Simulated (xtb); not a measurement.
**GFN2-xTB run of CH4OSn (SMILES O=[CH][SnH3])**

Aim: the vertical singlet–triplet gap of CH4OSn at GFN2-xTB, from 2 runs. 

The results are computed with xtb 6.7.1 later snapshot.

15 further runs of the same task are left out: 15 set aside as unsound or not needed.

## 1. Starting point

CH4OSn: 7 atoms, total charge 0, spin state singlet. SMILES: `O=[CH][SnH3]`. The shape comes from GFN2-xTB, which is rough for such elements, and wasn't checked as a minimum.

Bond lengths: O1–C2 1.187 Å, C2–Sn3 2.217 Å, C2–H4 1.104 Å, Sn3–H5 1.675 Å, Sn3–H6 1.669 Å, Sn3–H7 1.668 Å. Angles: O1–C2–Sn3 124.8°, O1–C2–H4 121.2°, Sn3–C2–H4 114.0°, C2–Sn3–H5 110.4°, C2–Sn3–H6 112.8°, C2–Sn3–H7 113.2°, H5–Sn3–H6 107.0°, H5–Sn3–H7 107.6°, H6–Sn3–H7 105.5°.

## 2. Energy and forces at GFN2-xTB

Input file input.xyz:

```xyz
7

O     -0.04025000    -2.00668000     1.07289000
C     -0.40368000    -1.30110000     0.19069000
Sn     0.25843000     0.79376000    -0.10717000
H     -1.12421000    -1.65686000    -0.56704000
H     -0.35209000     1.40020000    -1.54376000
H     -0.25609000     1.81302000     1.11026000
H      1.91788000     0.95767000    -0.15588000
```

Run with:

```sh
$ xtb --grad --json -- input.xyz > out.txt
```

Standard output:

```text
* xtb version 6.7.1
[...]
          :  # basis functions                  22          :
[...]
          :  # electrons                        18          :
[...]
          :  Hamiltonian                  GFN2-xTB          :
[...]
          :  net charge                          0          :
          :  unpaired electrons                  0          :
[...]
   *** convergence criteria satisfied after 12 iterations ***
[...]
         ::                     SUMMARY                     ::
         :::::::::::::::::::::::::::::::::::::::::::::::::::::
         :: total energy             -10.266799170894 Eh    ::
         :: gradient norm              0.000692738155 Eh/a0 ::
         :: HOMO-LUMO gap              2.738956275011 eV    ::
         ::.................................................::
         :: SCC energy               -10.339725770130 Eh    ::
         :: -> isotropic ES            0.016035865510 Eh    ::
         :: -> anisotropic ES          0.000166796170 Eh    ::
         :: -> anisotropic XC          0.002698375513 Eh    ::
         :: -> dispersion             -0.002945817713 Eh    ::
         :: repulsion energy           0.072926599236 Eh    ::
         :: add. restraining           0.000000000000 Eh    ::
         :: total charge              -0.000000000000 e     ::
         :::::::::::::::::::::::::::::::::::::::::::::::::::::
[...]
         9        2.0000           -0.4012051             -10.9173 (HOMO)
        10                         -0.3005503              -8.1784 (LUMO)
[...]
     #   Z          covCN         q      C6AA      α(0)
     1   8          0.865    -0.265    19.161     5.869
     2   6          2.645     0.175    24.231     8.053
     3  50          3.674     0.010   335.443    33.415
     4   1          0.923     0.033     2.549     2.497
     5   1          0.932     0.006     2.951     2.686
     6   1          0.933     0.019     2.743     2.590
     7   1          0.933     0.022     2.706     2.572
[...]
molecular dipole:
                 x           y           z       tot (Debye)
 q only:       -0.113       0.610      -0.496
   full:       -0.339       0.149      -0.540       1.665
molecular quadrupole (traceless):
[...]
          | TOTAL ENERGY              -10.266799170894 Eh   |
          | GRADIENT NORM               0.000692738155 Eh/α |
          | HOMO-LUMO GAP               2.738956275011 eV   |
           -------------------------------------------------
[...]
```

Standard error:

```text
normal termination of xtb
```

Run time: 0.023 s. Hardware: 1 thread of Arm Neoverse V1, shared host.

## 3. The triplet

Input file geom.xyz:

```xyz
7
start
O     -0.040250    -2.006680     1.072890
C     -0.403680    -1.301100     0.190690
Sn     0.258430     0.793760    -0.107170
H     -1.124210    -1.656860    -0.567040
H     -0.352090     1.400200    -1.543760
H     -0.256090     1.813020     1.110260
H      1.917880     0.957670    -0.155880
```

Run with:

```sh
$ xtb geom.xyz --grad --uhf 2 --json | tee run.log
```

Standard output:

```text
* xtb version 6.7.1
[...]
          :  # basis functions                  22          :
[...]
          :  # electrons                        18          :
[...]
          :  Hamiltonian                  GFN2-xTB          :
[...]
          :  net charge                          0          :
          :  unpaired electrons                  2          :
[...]
   *** convergence criteria satisfied after 13 iterations ***
[...]
         ::                     SUMMARY                     ::
         :::::::::::::::::::::::::::::::::::::::::::::::::::::
         :: total energy             -10.157894354231 Eh    ::
         :: gradient norm              0.129642939764 Eh/a0 ::
         :: HOMO-LUMO gap              2.173250152513 eV    ::
         ::.................................................::
         :: SCC energy               -10.230820953467 Eh    ::
         :: -> isotropic ES            0.016773052903 Eh    ::
         :: -> anisotropic ES         -0.000180190683 Eh    ::
         :: -> anisotropic XC          0.001061940433 Eh    ::
         :: -> dispersion             -0.002951387498 Eh    ::
         :: repulsion energy           0.072926599236 Eh    ::
         :: add. restraining           0.000000000000 Eh    ::
         :: total charge              -0.000000000000 e     ::
         :::::::::::::::::::::::::::::::::::::::::::::::::::::
[...]
        10        1.0000           -0.2682953              -7.3007 (HOMO)
        11                         -0.1884298              -5.1274 (LUMO)
[...]
     #   Z          covCN         q      C6AA      α(0)
     1   8          0.865    -0.287    19.538     5.926
     2   6          2.645     0.083    26.135     8.363
     3  50          3.674     0.096   330.510    33.168
     4   1          0.923     0.083     1.949     2.183
     5   1          0.932    -0.005     3.142     2.772
     6   1          0.933     0.014     2.829     2.630
     7   1          0.933     0.016     2.794     2.614
[...]
molecular dipole:
                 x           y           z       tot (Debye)
 q only:       -0.117       0.830      -0.621
   full:       -0.229       0.639      -0.658       2.403
molecular quadrupole (traceless):
[...]
          | TOTAL ENERGY              -10.157894354231 Eh   |
          | GRADIENT NORM               0.129642939764 Eh/α |
          | HOMO-LUMO GAP               2.173250152513 eV   |
           -------------------------------------------------
[...]
```

Standard error:

```text
normal termination of xtb
```

It took 0.027 s on 1 thread of Arm Neoverse V1, shared host.

## 4. Outcome

At GFN2-xTB:

| quantity | value |
| --- | --- |
| singlet: total energy | -10.26680 Eh |
| singlet: dipole moment | 1.67 D |
| singlet: HOMO energy | -10.92 eV |
| singlet: LUMO energy | -8.18 eV |
| singlet: HOMO–LUMO gap | 2.74 eV |
| singlet: dispersion energy | -7.73 kJ/mol |
| singlet: largest force on an atom | 0.026 eV/Å |
| singlet: mean polarisability (D4 model) | 57.7 bohr³ |
| triplet: total energy | -10.15789 Eh |
| triplet: dipole moment | 2.40 D |
| triplet: HOMO energy (partly filled) | -7.30 eV |
| triplet: LUMO energy | -5.13 eV |
| triplet: dispersion energy | -7.75 kJ/mol |
| triplet: largest force on an atom | 4.680 eV/Å |
| triplet: mean polarisability (D4 model) | 57.7 bohr³ |
| vertical energy of the triplet above the singlet | 2.963 eV |

In words: The method runs without spin polarisation, so open shells lack the exchange term that lowers high spin: such gaps come out too high and can have the wrong sign. At this shape the triplet lies 2.96 eV (286 kJ/mol) above the singlet.
